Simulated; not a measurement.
# Mo3S: a trial structure relaxed, part 4 of 4

Where does Mo3S go from the start given, Na3As type (P6_3/mmc, No. 194)?

DFT PBE, scalar-relativistic, plane waves, PAW. The steps go on from the part before.

## Step 5: Relaxing cell and atoms


input.yaml reads:

```yaml
crystal:
  lattice:
    - [4.4319318531, 0.0, 0.0]
    - [-2.2159659266, 3.8381655727, 0.0]
    - [0.0, 0.0, 7.2226618754]
  atoms:
    - { symbol: Mo, position: [0.0, 0.0, 0.25] }
    - { symbol: Mo, position: [0.0, 0.0, 0.75] }
    - { symbol: Mo, position: [0.3333333333, 0.6666666667, 0.559123558] }
    - { symbol: Mo, position: [0.6666666667, 0.3333333333, 0.059123558] }
    - { symbol: Mo, position: [0.3333333333, 0.6666666667, 0.940876442] }
    - { symbol: Mo, position: [0.6666666667, 0.3333333333, 0.440876442] }
    - { symbol: S, position: [0.3333333333, 0.6666666667, 0.25] }
    - { symbol: S, position: [0.6666666667, 0.3333333333, 0.75] }
basis:
  ecutwfc: 420
kpoints:
  mp_grid: { grid: [12, 12, 6] }
hamiltonian:
  xc: pbe
scf:
  occupations: { method: gaussian, width: 0.1 }
output:
  forces: true
  stress: true
  eigenvalues: true
relax:
  adjacent_minimum: "off"
  f_tol: 0.01
  max_steps: 80
  cell: { stress_tol: 0.05 }
```

Launch:

```bash
$ dft run input.yaml --threads 1 --pin off --max-ram 2560MiB --backend cpu --events-out ev --progress --plain --runs-dir out
```

The program printed:

```text
Warning: RAYON_NUM_THREADS=1 ignored (pool sized by the plan → 1); use --threads N
Engine: dft, aarch64-unknown-linux-gnu
Pseudopotentials: kind: paw
Pseudopotential: Mo, paw, valence charge 14, recommended cutoff 420 eV (normal), Mo.paw
Pseudopotential: S, paw, valence charge 6, recommended cutoff 420 eV (normal), S.paw
Functional definition: PBE
  parameter kappa = 0.804
  parameter beta = 0.06672455060314922
  exchange = pbe_x(kappa = kappa, mu = beta*pi^2/3)
  correlation = pbe_c(beta = beta)
Crystal: 8 atoms, lattice volume = 122.861 Å³
Basis set: ecut = 420 eV, 2359 PW (Γ), exchange–correlation on 60×60×100 points (8 copies of the dense FFT grid, shifted against one another)
Bands: 58, of which v1, the nominal top of the filled ones, is band 48 counted from 1 (47 counted from 0)
Symmetry: 24 space group operations
Space group: P63/mmc (ITA 194), of the structure as read, at distance tolerance 5.0e-5 Å
k-points: 76 of 864
Non-local potential: Mo, projectors of the file, l = 0: 3, l = 1: 2, l = 2: 2, l = 3: 1
Non-local potential: S, projectors of the file, l = 0: 2, l = 1: 2, l = 2: 2
PAW form: soft (Blöchl's): semilocal exchange-correlation on the pseudo side does not see the compensation charge
PAW one-centre angular grid: Mo, 590 points (default); XC on 64 Gauss nodes
PAW one-centre angular grid: S, 110 points (default); XC on 64 Gauss nodes
Initial density: superposition of atomic densities (neutral atoms: chi_scale 0, normalization atom), corrected by the library's trained network
Initial wavefunctions: pseudopotential atomic-orbital guess
Functional: x = pbe(κ = 0.804, μ = 0.2195149727645171), c = pbe(β = 0.06672455060314922)
SCF iter   1: F=—  HF=-31537.067317 eV  |F-HF|=—  |Δ(HF+E_count)|=         —  Δρ=1.36e-2  dr2=3.96e-1  ethr=1.77e-3  ⟨swp⟩=5.2  Hψ=15176  notcnv=0
preconditioner: auto → Kerker (q_TF=auto, 2.618 Å⁻¹)  [metal: Δε(μ)=0.019 eV  Ē_g=5.538 eV  σ=0.100 eV  W_gap=0.11  n_scr=36 (ndim 8)  ℏωp=23.2 eV  f_vac=0.000  D(μ)=5.66/eV (n_scr^D=42)]
SCF iter   2: F=—  HF=-31537.028427 eV  |F-HF|=—  |Δ(HF+E_count)|=   3.89e-2  Δρ=6.63e-3  dr2=8.39e-2  ethr=4.13e-4  ⟨swp⟩=1.0  Hψ=5092  notcnv=0  defer=1
SCF iter   3: F=—  HF=-31537.017897 eV  |F-HF|=—  |Δ(HF+E_count)|=   1.05e-2  Δρ=9.31e-4  dr2=8.38e-4  ethr=8.74e-5  ⟨swp⟩=2.0  Hψ=5047  notcnv=0  defer=1
SCF iter   4: F=—  HF=-31537.017697 eV  |F-HF|=—  |Δ(HF+E_count)|=   2.00e-4  Δρ=1.80e-4  dr2=6.05e-5  ethr=8.72e-7  ⟨swp⟩=2.0  Hψ=5977  notcnv=0  defer=1
SCF iter   5: F=—  HF=-31537.017676 eV  |F-HF|=—  |Δ(HF+E_count)|=   2.11e-5  Δρ=4.31e-5  dr2=2.65e-6  ethr=6.30e-8  ⟨swp⟩=2.0  Hψ=5941  notcnv=0  defer=1
SCF iter   6: F=—  HF=-31537.017676 eV  |F-HF|=—  |Δ(HF+E_count)|=   4.13e-7  Δρ=7.79e-6  dr2=1.19e-7  ethr=2.76e-9  ⟨swp⟩=2.0  Hψ=6038  notcnv=0  defer=1
SCF iter   7: F=-31537.017676 eV  HF=-31537.017676 eV  |F-HF|=1.99e-9  |Δ(HF+E_count)|=   2.24e-8  Δρ=1.89e-6  dr2=5.16e-9  ethr=1.04e-10  ⟨swp⟩=8.8  Hψ=16178  notcnv=0
SCF 1 converged in 7 iterations: F = -31537.017676 eV  dr2 = 5.16e-9
relax step   1: F+E_penalty+E_count = -31537.01767554 eV  Δ(F+E_penalty+E_count) = +0.000e0 eV  max|allowed force component| = 1.398e-2 eV/Å  Δτ_max = 0.0000 Å  P = -0.078 GPa  Ω = 122.861 Å³  (7 SCF iters, dr2 threshold 1.00e-7 eV, accepted)
Crystal: 8 atoms, lattice volume = 122.815 Å³
Initial density: handed on by an earlier stage of this run
Initial wavefunctions: those handed on with the density
iter 1 solved again at ethr=9.05e-9 eV; its pass at ethr=3.10e-3 eV (dr2=8.69e-6 eV) is discarded
SCF iter   1: F=—  HF=-31537.017769 eV  |F-HF|=—  |Δ(HF+E_count)|=         —  Δρ=1.18e-4  dr2=1.37e-5  ethr=9.05e-9  ⟨swp⟩=3.0  Hψ=21477  notcnv=0
preconditioner: auto → Kerker (q_TF=auto, 2.619 Å⁻¹)  [metal: Δε(μ)=0.006 eV  Ē_g=5.538 eV  σ=0.100 eV  W_gap=0.03  n_scr=36 (ndim 8)  ℏωp=23.2 eV  f_vac=0.000  D(μ)=5.84/eV (n_scr^D=42)]
SCF iter   2: F=—  HF=-31537.017753 eV  |F-HF|=—  |Δ(HF+E_count)|=   1.59e-5  Δρ=6.60e-5  dr2=4.03e-6  ethr=9.05e-9  ⟨swp⟩=1.6  Hψ=4667  notcnv=0
iter 3 did not close the SCF: its close was put off for the readings that it lacked (scf_convergence_deferred on its scf_iter line)
SCF iter   3: F=-31537.017752 eV  HF=-31537.017752 eV  |F-HF|=4.00e-11  |Δ(HF+E_count)|=   1.02e-6  Δρ=7.10e-6  dr2=3.17e-8  ethr=4.19e-9  ⟨swp⟩=2.0  Hψ=6071  notcnv=0
iter 4 did not close the SCF: its close was put off for the readings that it lacked (scf_convergence_deferred on its scf_iter line)
SCF iter   4: F=-31537.017752 eV  HF=-31537.017752 eV  |F-HF|=2.91e-11  |Δ(HF+E_count)|=   6.52e-9  Δρ=1.36e-6  dr2=1.39e-9  ethr=3.30e-11  ⟨swp⟩=2.2  Hψ=7021  notcnv=0
iter 5 did not close the SCF: its close was put off for the readings that it lacked (scf_convergence_deferred on its scf_iter line)
SCF iter   5: F=-31537.017752 eV  HF=-31537.017752 eV  |F-HF|=1.09e-11  |Δ(HF+E_count)|=  1.78e-10  Δρ=2.22e-7  dr2=7.36e-11  ethr=1.44e-12  ⟨swp⟩=2.3  Hψ=6585  notcnv=0
SCF iter   6: F=-31537.017752 eV  HF=-31537.017752 eV  |F-HF|=3.64e-12  |Δ(HF+E_count)|=    0.00e0  Δρ=5.86e-8  dr2=5.76e-12  ethr=1.00e-12  ⟨swp⟩=1.0  Hψ=9120  notcnv=0
SCF 2 converged in 6 iterations: F = -31537.017752 eV  dr2 = 5.76e-12
relax step   2: F+E_penalty+E_count = -31537.01775185 eV  Δ(F+E_penalty+E_count) = -7.631e-5 eV  max|allowed force component| = 1.375e-2 eV/Å  Δτ_max = 0.0003 Å  P = +0.021 GPa  Ω = 122.815 Å³  energy of the carried Pulay correction = +1.117e-5 eV  (6 SCF iters, dr2 threshold 1.99e-7 eV, accepted)
Crystal: 8 atoms, lattice volume = 122.848 Å³
iter 1 solved again at ethr=7.70e-9 eV; its pass at ethr=3.10e-3 eV (dr2=7.39e-6 eV) is discarded
SCF iter   1: F=—  HF=-31537.017782 eV  |F-HF|=—  |Δ(HF+E_count)|=         —  Δρ=8.64e-5  dr2=7.16e-6  ethr=7.70e-9  ⟨swp⟩=2.0  Hψ=18995  notcnv=0
preconditioner: auto → Kerker (q_TF=auto, 2.618 Å⁻¹)  [metal: Δε(μ)=0.006 eV  Ē_g=5.537 eV  σ=0.100 eV  W_gap=0.03  n_scr=36 (ndim 8)  ℏωp=23.2 eV  f_vac=0.000  D(μ)=5.83/eV (n_scr^D=42)]
SCF iter   2: F=—  HF=-31537.017768 eV  |F-HF|=—  |Δ(HF+E_count)|=   1.36e-5  Δρ=4.77e-5  dr2=2.06e-6  ethr=7.46e-9  ⟨swp⟩=1.2  Hψ=4426  notcnv=0
SCF iter   3: F=—  HF=-31537.017768 eV  |F-HF|=—  |Δ(HF+E_count)|=   3.39e-7  Δρ=6.12e-6  dr2=6.08e-8  ethr=2.15e-9  ⟨swp⟩=2.3  Hψ=5987  notcnv=0
iter 4 did not close the SCF: its close was put off for the readings that it lacked (scf_convergence_deferred on its scf_iter line)
SCF iter   4: F=-31537.017768 eV  HF=-31537.017768 eV  |F-HF|=7.86e-10  |Δ(HF+E_count)|=   1.30e-8  Δρ=1.53e-6  dr2=2.08e-9  ethr=6.33e-11  ⟨swp⟩=2.0  Hψ=6136  notcnv=0
iter 5 did not close the SCF: its close was put off for the readings that it lacked (scf_convergence_deferred on its scf_iter line)
SCF iter   5: F=-31537.017768 eV  HF=-31537.017768 eV  |F-HF|=4.00e-11  |Δ(HF+E_count)|=  3.49e-10  Δρ=2.81e-7  dr2=8.88e-11  ethr=2.17e-12  ⟨swp⟩=2.2  Hψ=6341  notcnv=0
SCF iter   6: F=-31537.017768 eV  HF=-31537.017768 eV  |F-HF|=0.00e0  |Δ(HF+E_count)|=  2.91e-11  Δρ=6.39e-8  dr2=6.87e-12  ethr=1.00e-12  ⟨swp⟩=1.6  Hψ=9379  notcnv=0
SCF 3 converged in 6 iterations: F = -31537.017768 eV  dr2 = 6.87e-12
relax step   3: F+E_penalty+E_count = -31537.01776769 eV  Δ(F+E_penalty+E_count) = -1.584e-5 eV  max|allowed force component| = 6.494e-3 eV/Å  Δτ_max = 0.0005 Å  P = -0.017 GPa  Ω = 122.848 Å³  energy of the carried Pulay correction = +3.250e-6 eV  (6 SCF iters, dr2 threshold 1.18e-8 eV, accepted)
Initial wavefunctions: pseudopotential atomic-orbital guess (no wavefunctions were taken with the density)
iter 1 solved again at ethr=1.43e-7 eV; its pass at ethr=3.10e-3 eV (dr2=1.38e-4 eV) is discarded
SCF iter   1: F=—  HF=-31537.017783 eV  |F-HF|=—  |Δ(HF+E_count)|=         —  Δρ=2.27e-6  dr2=3.72e-9  ethr=1.43e-7  ⟨swp⟩=3.1  Hψ=25899  notcnv=0
eigensolver tolerance schedule: the retry pair's looser diagonalisation over-reported the residual by 37006.17 of it (diagonalisation noise at an unbounded share of the residual, at the tolerance the schedule requests for it); recorded, not acted on — ethr = c·dr2/N_el stays at c = 1.0e-1
SCF iter   2: F=—  HF=-31537.017768 eV  |F-HF|=—  |Δ(HF+E_count)|=   1.47e-5  Δρ=1.12e-6  dr2=8.01e-10  ethr=3.87e-12  ⟨swp⟩=3.1  Hψ=11214  notcnv=0
SCF iter   3: F=—  HF=-31537.017768 eV  |F-HF|=—  |Δ(HF+E_count)|=  2.55e-11  Δρ=7.51e-7  dr2=3.11e-10  ethr=1.00e-12  ⟨swp⟩=1.1  Hψ=4413  notcnv=0
iter 4 did not close the SCF: its close was put off for the readings that it lacked (scf_convergence_deferred on its scf_iter line)
SCF iter   4: F=-31537.017768 eV  HF=-31537.017768 eV  |F-HF|=7.28e-12  |Δ(HF+E_count)|=  6.91e-11  Δρ=5.13e-8  dr2=1.43e-12  ethr=1.00e-12  ⟨swp⟩=2.0  Hψ=4987  notcnv=0
iter 5 did not close the SCF: its close was put off for the readings that it lacked (scf_convergence_deferred on its scf_iter line)
SCF iter   5: F=-31537.017768 eV  HF=-31537.017768 eV  |F-HF|=3.64e-12  |Δ(HF+E_count)|=  1.09e-11  Δρ=1.34e-8  dr2=2.68e-13  ethr=1.00e-12  ⟨swp⟩=1.0  Hψ=4408  notcnv=0
iter 6 did not close the SCF: its close was put off for the readings that it lacked (scf_convergence_deferred on its scf_iter line)
SCF iter   6: F=-31537.017768 eV  HF=-31537.017768 eV  |F-HF|=7.28e-12  |Δ(HF+E_count)|=  1.09e-11  Δρ=5.00e-9  dr2=2.17e-14  ethr=1.00e-12  ⟨swp⟩=1.0  Hψ=4408  notcnv=0
iter 7 did not close the SCF: its close was put off for the readings that it lacked (scf_convergence_deferred on its scf_iter line)
SCF iter   7: F=-31537.017768 eV  HF=-31537.017768 eV  |F-HF|=7.28e-12  |Δ(HF+E_count)|=  7.28e-12  Δρ=3.19e-9  dr2=1.21e-14  ethr=1.00e-12  ⟨swp⟩=1.0  Hψ=4408  notcnv=0
SCF iter   8: F=-31537.017768 eV  HF=-31537.017768 eV  |F-HF|=1.09e-11  |Δ(HF+E_count)|=  1.46e-11  Δρ=1.35e-9  dr2=1.65e-15  ethr=1.00e-12  ⟨swp⟩=1.0  Hψ=9120  notcnv=0
SCF 4 converged in 8 iterations: F = -31537.017768 eV  dr2 = 1.65e-15
relax step   4: F+E_penalty+E_count = -31537.01776791 eV  Δ(F+E_penalty+E_count) = -2.218e-7 eV  max|allowed force component| = 6.492e-3 eV/Å  Δτ_max = 0.0000 Å  P = -0.017 GPa  Ω = 122.848 Å³  stress off target by 2.10e-2 GPa  SCF on the basis re-selected at this cell (its energy is not comparable with the rows above)  (8 SCF iters)
basis re-selected at this cell: Δ(F+E_penalty+E_count) = -2.218e-7 eV, ΔP = -0.000 GPa vs the last step (what re-selecting the basis moved, of the pressure what is left beyond the Pulay correction that the steps carried, after the strain that the cell walked since its last selection, with what the two solves' SCF thresholds leave and, on support functions, any second-order correction that the steps lacked; it is no measure of the basis error at this ecutwfc). This SCF's stress stands 2.10e-2 GPa from its target on what of the cell is left free (relax.cell.stress_tol is 5.00e-2 GPa) and its largest allowed force component is 6.49e-3 eV/Å (relax.f_tol is 1.00e-2 eV/Å): within both
SCF converged after 8 iterations
Free energy (F): -31537.017768 eV
Harris-Foulkes:  -31537.017768 eV  (|F-HF|=1.09e-11)
Internal energy: -31536.988603 eV  (E = F + TS)
E sigma→0 (E₀):  -31537.003186 eV
Entropy (-TS):   -0.029165 eV (-3.646 meV/atom)
Fermi energy:    19.060179 eV
--- Per-component energies (eV) ---
  E_band       = -388.622385
  E_kinetic    = 2874.502833
  E_local      = -5422.566108  (includes V_loc(G=0)·N_el)
  E_nonlocal   = 919.166064
  E_hartree    = 1834.739850
  E_xc         = -1297.309160
  E_vxc        = -1552.337024  (∫ρ·V_xc dr)
  E_paw        = -20410.727813  (= ΣΔE_a)
  E_vpaw       = -876.868127  (= ΣTr[D̂ρ^β])
  E_aug_tail   = 0.000276  (compensation charges beyond the density's cutoff)
  E_ewald      = -10034.794544
  E_smearing   = -0.029165  (= −TS)
  E_closure    = -0.000000  (closes the sum)
  Σ components = -31537.017768   (vs F -31537.017768, Δ=0.00e0)
--- Forces (eV/Å), atoms counted from 1 ---
  atom   1  Mo    -0.00000000     0.00000000     0.00000000
  atom   2  Mo     0.00000000    -0.00000000    -0.00000000
  atom   3  Mo    -0.00000000     0.00000000    -0.00649206
  atom   4  Mo     0.00000000    -0.00000000    -0.00649206
  atom   5  Mo    -0.00000000     0.00000000     0.00649206
  atom   6  Mo     0.00000000    -0.00000000     0.00649206
  atom   7  S     -0.00000000     0.00000000     0.00000000
  atom   8  S      0.00000000    -0.00000000    -0.00000000
  max |Σ_I F_I| component: 4.16e-17 eV/Å
--- Stress (GPa, compression-positive) ---
       -0.015043      -0.000000       0.000000
       -0.000000      -0.015043      -0.000000
        0.000000      -0.000000      -0.020971
  P = ⅓ Tr σ = -0.0170 GPa (-0.170 kbar)
--- Band table (eV; the first three rows and the last of 76) ---
  k-point 0: bands = ["-42.2356", "-42.1978", "-42.0931", "-42.0872", "-41.9328", "-41.8913", "-16.5525", "-16.5525", "-16.5136", "-16.4606", "-16.4227", "-16.4227", "-16.3721", "-16.3721", "-16.3375", "-16.3329", "-16.2012", "-16.2012", "-16.0259", "-15.9897", "-15.8117", "-15.8117", "-15.7711", "-15.7711", "3.3283", "3.9007", "11.4681", "11.4681", "12.2078", "12.5337", "12.5337", "12.6594", "14.3242", "15.1742", "15.1742", "15.6628", "16.0763", "16.0763", "16.1994", "16.1994", "16.3587", "17.2034", "17.2034", "18.4041", "18.4524", "18.4524", "18.7461", "19.6967", "19.6967", "19.7035", "19.7035", "19.8894", "19.8894", "20.6354", "21.1812", "21.1812", "21.1908", "21.8734"]
  k-point 1: bands = ["-42.2333", "-42.2006", "-42.0929", "-42.0878", "-41.9296", "-41.8938", "-16.5476", "-16.5476", "-16.5112", "-16.4658", "-16.4459", "-16.4459", "-16.3467", "-16.3467", "-16.3305", "-16.3264", "-16.2095", "-16.2095", "-16.0295", "-15.9976", "-15.8084", "-15.8084", "-15.7733", "-15.7733", "3.3756", "3.8739", "11.5270", "11.5270", "12.0854", "12.4454", "12.4454", "12.4914", "14.4309", "15.2160", "15.2160", "15.7095", "15.9959", "15.9959", "16.2560", "16.2560", "16.5339", "17.1133", "17.1133", "18.4760", "18.5851", "18.5851", "18.9372", "19.6067", "19.6067", "19.8456", "19.8456", "19.9149", "19.9149", "20.5506", "21.1906", "21.1906", "21.3152", "21.8520"]
  k-point 2: bands = ["-42.2268", "-42.2080", "-42.0920", "-42.0892", "-41.9212", "-41.9006", "-16.5331", "-16.5331", "-16.5039", "-16.4800", "-16.4800", "-16.4780", "-16.3160", "-16.3132", "-16.3060", "-16.3060", "-16.2325", "-16.2325", "-16.0354", "-16.0161", "-15.7999", "-15.7999", "-15.7798", "-15.7798", "3.5000", "3.7907", "11.6948", "11.6948", "11.9109", "12.1589", "12.2201", "12.2201", "14.7050", "15.3454", "15.3454", "15.4757", "15.7940", "15.7940", "16.4122", "16.4122", "16.8945", "16.8945", "17.2411", "18.4111", "18.9076", "18.9076", "19.4822", "19.4822", "19.5097", "19.9843", "19.9843", "20.0096", "20.0096", "20.3440", "21.2237", "21.2237", "21.6038", "21.6038"]
  k-point 75: bands = ["-42.1895", "-42.1895", "-42.0405", "-42.0405", "-41.9900", "-41.9900", "-16.6285", "-16.6285", "-16.6208", "-16.6208", "-16.5546", "-16.5546", "-16.2615", "-16.2615", "-16.2408", "-16.2408", "-16.0860", "-16.0860", "-15.9842", "-15.9842", "-15.8734", "-15.8734", "-15.7244", "-15.7244", "3.9476", "3.9476", "11.7837", "11.7837", "11.8153", "11.8153", "12.7900", "12.7900", "15.1234", "15.1234", "15.2541", "15.2541", "16.6297", "16.6297", "17.0006", "17.0006", "17.1550", "17.1550", "17.4249", "17.4249", "17.9587", "17.9587", "18.5200", "18.5200", "18.7705", "18.7705", "20.2437", "20.2437", "20.3146", "20.3146", "20.3602", "20.3602", "20.7967", "20.7967"]
--- Relaxed structure (3 steps of the walk, 3 accepted, 1 SCFs on fresh bases) ---
  F+E_penalty+E_count = -31537.01776791 eV   max|allowed force component| = 6.492e-3 eV/Å   (the final SCF, on the basis selected at the relaxed cell)
  cell:  # Å, volume = 122.8475 Å³
    - [4.4331457967036405, 2.8875468744843163e-11, 4.292420038967495e-34]
    - [-2.2165728983768274, 3.83921687861112, 5.536302561804386e-34]
    - [6.995301280693666e-34, 1.445695598010024e-33, 7.217914532066621]
  atoms:
    - { symbol: Mo, position: [5.649895285299306e-35, 1.7274958423344942e-34, 0.24999999999999997] }
    - { symbol: Mo, position: [-2.5791493087805267e-35, -1.3668386165535255e-34, 0.7499999999999999] }
    - { symbol: Mo, position: [0.3333333333333333, 0.6666666666666665, 0.5590886187976225] }
    - { symbol: Mo, position: [0.6666666666666666, 0.3333333333333332, 0.05908861879762256] }
    - { symbol: Mo, position: [0.3333333333333333, 0.6666666666666665, 0.9409113812023775] }
    - { symbol: Mo, position: [0.6666666666666666, 0.3333333333333332, 0.44091138120237733] }
    - { symbol: S, position: [0.3333333333333333, 0.6666666666666665, 0.24999999999999997] }
    - { symbol: S, position: [0.6666666666666666, 0.3333333333333332, 0.7499999999999999] }
```

It took 2.4 min on 1 thread of Arm Neoverse V1, shared host; peak memory 0.63 GiB.

Relaxation path:

```
step  energy from step 1 (eV/cell)  largest force component (eV/Å)  pressure (GPa)  volume (Å³)
   1                        0.0000                          0.0140           -0.08       122.86
   2                       -0.0001                          0.0138            0.02       122.81
   3                       -0.0001                          0.0065           -0.02       122.85
   4                       -0.0001                          0.0065           -0.02       122.85
```

Step 1 is the start. Step 4 repeats the geometry before it on a plane-wave basis chosen anew for that cell, so its energy need not be comparable with the rows above.

|  | before | after | change |
| --- | --- | --- | --- |
| a (Å) | 4.432 | 4.433 | 0.0 % |
| b (Å) | 4.432 | 4.433 | 0.0 % |
| c (Å) | 7.223 | 7.218 | -0.1 % |
| volume (Å³/atom) | 15.36 | 15.36 | 0.0 % |
| shortest distance (Å) | 2.233 | 2.231 | -0.1 % |
| space group (0.01 Å) | P6_3/mmc | P6_3/mmc | same |

The run keeps the 24 symmetry operations of the start, so it could not have lowered the symmetry.

## Step 6: A further run, with the input changed

input.yaml reads:

```yaml
crystal:
  lattice:
    - [4.4331457967, 0.0, 0.0]
    - [-2.2165728984, 3.8392168786, 0.0]
    - [0.0, 0.0, 7.2179145321]
  atoms:
    - { symbol: Mo, position: [0.0, 0.0, 0.25] }
    - { symbol: Mo, position: [0.0, 0.0, 0.75] }
    - { symbol: Mo, position: [0.3333333333, 0.6666666667, 0.5590886188] }
    - { symbol: Mo, position: [0.6666666667, 0.3333333333, 0.0590886188] }
    - { symbol: Mo, position: [0.3333333333, 0.6666666667, 0.9409113812] }
    - { symbol: Mo, position: [0.6666666667, 0.3333333333, 0.4409113812] }
    - { symbol: S, position: [0.3333333333, 0.6666666667, 0.25] }
    - { symbol: S, position: [0.6666666667, 0.3333333333, 0.75] }
basis:
  ecutwfc: 420
kpoints:
  mp_grid: { grid: [12, 12, 6] }
hamiltonian:
  xc: pbe
scf:
  occupations: { method: gaussian, width: 0.1 }
  convergence: { dr2_threshold: 1.0e-14 }
  max_iter: 100
output:
  forces: true
  eigenvalues: true
  stress: true
```

Launch:

```bash
$ dft run input.yaml --threads 1 --pin off --max-ram 2560MiB --backend cpu --events-out ev --progress --plain --runs-dir out
```

The program printed (excerpt; [...] marks lines left out):

```text
Warning: RAYON_NUM_THREADS=1 ignored (pool sized by the plan → 1); use --threads N
[...]
Pseudopotentials: kind: paw
Pseudopotential: Mo, paw, valence charge 14, recommended cutoff 420 eV (normal), Mo.paw
Pseudopotential: S, paw, valence charge 6, recommended cutoff 420 eV (normal), S.paw
Functional definition: PBE
[...]
Crystal: 8 atoms, lattice volume = 122.848 Å³
[...]
  atom   5  Mo    -0.00000000    -0.00000000     0.00649205
  atom   6  Mo     0.00000000     0.00000000     0.00649205
  atom   7  S     -0.00000000    -0.00000000     0.00000000
  atom   8  S     -0.00000000     0.00000000    -0.00000000
[...]
--- Stress (GPa, compression-positive) ---
       -0.015043       0.000000       0.000000
        0.000000      -0.015043       0.000000
        0.000000       0.000000      -0.020971
  P = ⅓ Tr σ = -0.0170 GPa (-0.170 kbar)
--- Band table (eV; the first three rows and the last of 76) ---
[...]
```

It took 46 s on 1 thread of Arm Neoverse V1, shared host; peak memory 0.6 GiB.

## Step 7: Checking the result

The run converged and reported no error. Convergence says nothing about whether the input makes sense.

Look at the input: scf.convergence.dr2_threshold is 1.0e-14. What could go wrong: threshold needlessly tight. Here it did no harm, as the sound run's energy shows (within 1 meV an atom).

To undo it: delete scf.convergence.dr2_threshold (the default then holds).

| run | ending | energy change | pressure (GPa) | gap (eV) | force (eV/Å) | cycles | time |
| --- | --- | --- | --- | --- | --- | --- | --- |
| step 5 | converged | 0 | 0.0 | 0.00 | 0.01 | - | 2.4 min |
| altered | converged | 0.0 meV/atom | 0.0 | 0.00 | 0.01 | 12 | 46 s |

With the changed convergence setting the energy agrees within 0.5 meV/atom.

## Step 8: Results

This closing draws on all 4 parts. Changes of volume or cell count from the first structure of part 1.

Formation energies count from the elements, computed with the same settings in runs not shown here.

```
                          quantity                                                                       value
                              cell  a = 4.433 Å, b = 4.433 Å, c = 7.218 Å, α = 90.00°, β = 90.00°, γ = 120.00°
                       space group                                                          P6_3/mmc (No. 194)
                            volume                                                               15.36 Å³/atom
                   gap on the mesh                                                                none (metal)
formation energy from the elements                                                              +0.407 eV/atom
```

**Reading.** The space group stayed P6_3/mmc, and from the first guess the volume went from 18.87 to 15.36 Å³/atom. The formation energy of +0.41 eV/atom is positive, so the elements lie lower than this structure; another structure of the compound can lie lower.
